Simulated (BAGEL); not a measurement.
# C4H2Li2 ((LiCCH)2 ring): B3LYP/def2-SVPD (density fitting with qzvpp-jkfit)

Aim: the energy change on altering one bond length of C4H2Li2 ((LiCCH)2 ring) at B3LYP/def2-SVPD (density fitting with qzvpp-jkfit), from 2 runs. 

Program for the calculation: BAGEL 1.2.2.

12 further runs of the same task are left out: 12 set aside as unsound or not needed.

### Step 1. The structure to begin with

C4H2Li2 has 8 atoms, charge 0, and is taken as a singlet. The shape comes from GFN2-xTB, which is rough for such elements, and wasn't checked as a minimum.

Bond lengths: Li1–C2 2.146 Å, C2–C3 1.212 Å, C2–Li4 2.001 Å, Li1–C5 2.002 Å, Li4–C5 2.148 Å, C5–C6 1.212 Å, C3–H7 1.061 Å, C6–H8 1.061 Å. Angles: Li1–C2–C3 110.4°, Li1–C2–Li4 71.8°, C3–C2–Li4 177.7°, C2–Li1–C5 108.2°, C2–Li4–C5 108.2°, Li1–C5–Li4 71.8°, Li1–C5–C6 177.9°, Li4–C5–C6 110.2°, C2–C3–H7 174.0°, C5–C6–H8 173.8°.

### Step 2. A single-point energy at B3LYP/def2-SVPD (density fitting with qzvpp-jkfit)

Input file calc.json:

```json
{ "bagel" : [

{
  "title" : "molecule",
  "basis" : "def2-svpd.json",
  "df_basis" : "qzvpp-jkfit",
  "angstrom" : true,
  "geometry" : [
    { "atom" : "Li", "xyz" : [    0.559100,    0.366900,   -1.018760 ] },
    { "atom" : "C", "xyz" : [    1.266240,    0.455480,    1.005590 ] },
    { "atom" : "C", "xyz" : [    2.382530,    0.925910,    1.043930 ] },
    { "atom" : "Li", "xyz" : [   -0.568960,   -0.343170,    1.019480 ] },
    { "atom" : "C", "xyz" : [   -1.272820,   -0.440190,   -1.007110 ] },
    { "atom" : "C", "xyz" : [   -2.378110,   -0.936180,   -1.043430 ] },
    { "atom" : "H", "xyz" : [    3.354530,    1.326520,    1.188390 ] },
    { "atom" : "H", "xyz" : [   -3.342510,   -1.355260,   -1.188090 ] }
  ]
},
{
  "title" : "ks",
  "xc_func" : "b3lyp"
},
{
  "title" : "print",
  "file" : "orbitals.molden",
  "orbitals" : true
}

]}
```

The basis set def2-SVPD is read from a file made from the Basis Set Exchange's data (not shown).

Run with:

```console
BAGEL_NUM_THREADS=1 BAGEL calc.json > calc.out
```

Output:

```text
* using 1 threads per process

  ===============================================================
  ===============================================================

  *** Geometry ***

  { "atom" : "Li", "xyz" : [      1.056546,      0.693341,     -1.925177 ] },
  { "atom" : "C", "xyz" : [      2.392847,      0.860732,      1.900290 ] },
  { "atom" : "C", "xyz" : [      4.502329,      1.749716,      1.972742 ] },
  { "atom" : "Li", "xyz" : [     -1.075179,     -0.648497,      1.926538 ] },
  { "atom" : "C", "xyz" : [     -2.405281,     -0.831839,     -1.903162 ] },
  { "atom" : "C", "xyz" : [     -4.493977,     -1.769124,     -1.971797 ] },
  { "atom" : "H", "xyz" : [      6.339143,      2.506759,      2.245732 ] },
  { "atom" : "H", "xyz" : [     -6.316428,     -2.561070,     -2.245165 ] },

  Number of auxiliary basis functions:      438

  Since a DF basis is specified, we compute 2- and 3-index integrals:
    o Being stored without compression. Storage requirement is 0.050 GB

  Number of basis functions:      120
  Number of electrons      :       32

    * METHOD: MOLECULE                             0.21

  *** Kohn-Sham DFT ***

    * Removing 16470 points whose weight is below 1.00e-10
    * Grid points: 102778

  === Nuclear Repulsion ===
    94.8537753966

       - DIIS with orbital gradients will be used.

  === KS iteration (b3lyp / def2-svpd.json) ===
      0       -143.30569967          0.08360682           0.45
      1       -145.21676577          0.12264537           0.46
      2       -146.97097643          0.09228714           0.45
      3       -160.11195799          0.09298123           0.44
      4       -166.80071185          0.05525521           0.44
      5       -163.08474154          0.09184072           0.44
      6       -161.41519114          0.09562366           0.44
      7       -166.05900852          0.06113696           0.45
      8       -165.91265677          0.05572728           0.43
      9       -168.43303043          0.00956774           0.43
     10       -168.48559770          0.00403360           0.43
     11       -168.49344471          0.00155070           0.43
     12       -168.49462413          0.00061986           0.43
     13       -168.49481598          0.00027110           0.45
     14       -168.49486020          0.00005173           0.45
     15       -168.49486175          0.00001226           0.44
     16       -168.49486186          0.00000156           0.48
     17       -168.49486186          0.00000040           0.46
     18       -168.49486186          0.00000029           0.44
     19       -168.49486186          0.00000002           0.44
     20       -168.49486186          0.00000003           0.45
     21       -168.49486186          0.00000000           0.44
    * SCF iteration converged.

    * Permanent dipole moment:
           (   -0.000203,    -0.002838,    -0.002579) a.u.

    * METHOD: KS                                  10.33

    * METHOD: PRINT                                0.02

  ===============================================================
```

Wall time 11 s (1 thread of Arm Neoverse V2, shared host); peak memory 0.56 GiB.

### Step 3. The distorted shape at the same level

Input file job.json:

```json
{ "bagel" : [

{
  "title" : "molecule",
  "basis" : "def2-svpd.json",
  "df_basis" : "qzvpp-jkfit",
  "angstrom" : "true",
  "geometry" : [
    { "atom" : "Li", "xyz" : [    0.703725,    0.429747,   -0.997066 ] },
    { "atom" : "C", "xyz" : [    1.410865,    0.518327,    1.027284 ] },
    { "atom" : "C", "xyz" : [    2.527155,    0.988757,    1.065624 ] },
    { "atom" : "Li", "xyz" : [   -0.424335,   -0.280323,    1.041174 ] },
    { "atom" : "C", "xyz" : [   -1.128195,   -0.377343,   -0.985416 ] },
    { "atom" : "C", "xyz" : [   -2.233485,   -0.873333,   -1.021736 ] },
    { "atom" : "H", "xyz" : [    3.499155,    1.389367,    1.210084 ] },
    { "atom" : "H", "xyz" : [   -3.342510,   -1.355260,   -1.188090 ] }
  ]
},
{
  "title" : "ks",
  "xc_func" : "b3lyp"
},
{
  "title" : "print",
  "file" : "orbitals.molden",
  "orbitals" : "true"
}

]}
```

The basis set def2-SVPD is read from a file made from the Basis Set Exchange's data (not shown).

Run with:

```console
BAGEL_NUM_THREADS=1 BAGEL job.json > job.out
```

Output:

```text
* using 1 threads per process

  ===============================================================
  ===============================================================

  *** Geometry ***

  { "atom" : "Li", "xyz" : [      1.329848,      0.812104,     -1.884182 ] },
  { "atom" : "C", "xyz" : [      2.666148,      0.979496,      1.941285 ] },
  { "atom" : "C", "xyz" : [      4.775631,      1.868480,      2.013738 ] },
  { "atom" : "Li", "xyz" : [     -0.801877,     -0.529734,      1.967534 ] },
  { "atom" : "C", "xyz" : [     -2.131980,     -0.713075,     -1.862166 ] },
  { "atom" : "C", "xyz" : [     -4.220675,     -1.650360,     -1.930801 ] },
  { "atom" : "H", "xyz" : [      6.612445,      2.625523,      2.286727 ] },
  { "atom" : "H", "xyz" : [     -6.316428,     -2.561070,     -2.245165 ] },

  Number of auxiliary basis functions:      438

  Since a DF basis is specified, we compute 2- and 3-index integrals:
    o Being stored without compression. Storage requirement is 0.050 GB

  Number of basis functions:      120
  Number of electrons      :       32

    * METHOD: MOLECULE                             0.21

  *** Kohn-Sham DFT ***

    * Removing 16292 points whose weight is below 1.00e-10
    * Grid points: 102956

  === Nuclear Repulsion ===
    94.3143694096

       - DIIS with orbital gradients will be used.

  === KS iteration (b3lyp / def2-svpd.json) ===
      0       -143.44587422          0.08287321           0.43
      1       -144.76515694          0.11943465           0.43
      2       -147.33358140          0.09243470           0.42
      3       -160.35148105          0.08016590           0.42
      4       -167.78070232          0.03339026           0.42
      5       -167.86687534          0.03155991           0.43
      6       -167.76336145          0.03421797           0.42
      7       -168.09919076          0.02461162           0.43
      8       -168.45298226          0.00672322           0.42
      9       -168.47726729          0.00303583           0.43
     10       -168.48199640          0.00138921           0.43
     11       -168.48326880          0.00009217           0.43
     12       -168.48327361          0.00002391           0.43
     13       -168.48327381          0.00001364           0.43
     14       -168.48327388          0.00000815           0.43
     15       -168.48327393          0.00000137           0.43
     16       -168.48327393          0.00000100           0.42
     17       -168.48327393          0.00000035           0.44
     18       -168.48327393          0.00000009           0.44
     19       -168.48327393          0.00000002           0.44
     20       -168.48327393          0.00000001           0.44
     21       -168.48327393          0.00000000           0.44
    * SCF iteration converged.

    * Permanent dipole moment:
           (    0.032506,     0.010946,     0.005634) a.u.

    * METHOD: KS                                  10.02

    * METHOD: PRINT                                0.02

  ===============================================================
```

Wall time 11 s (1 thread of Arm Neoverse V2, shared host); peak memory 0.56 GiB.

### Step 4. Results

At B3LYP/def2-SVPD (density fitting with qzvpp-jkfit):

| quantity | value |
| --- | --- |
| first shape: total energy | -168.49486 Eh |
| first shape: dipole moment | 0.01 D |
| first shape: HOMO energy | -6.97 eV |
| first shape: LUMO energy | -0.74 eV |
| first shape: HOMO–LUMO gap | 6.23 eV |
| distorted shape: total energy | -168.48327 Eh |
| distorted shape: dipole moment | 0.09 D |
| distorted shape: HOMO energy | -6.96 eV |
| distorted shape: LUMO energy | -0.73 eV |
| distorted shape: HOMO–LUMO gap | 6.23 eV |
| energy change with the C6–H8 bond stretched from 1.061 to 1.221 Å | 0.315 eV |

With the C6–H8 bond stretched from 1.061 to 1.221 Å the energy rises by 0.32 eV (30.4 kJ/mol). The first shape isn't relaxed at this level, so the change isn't measured from a minimum.
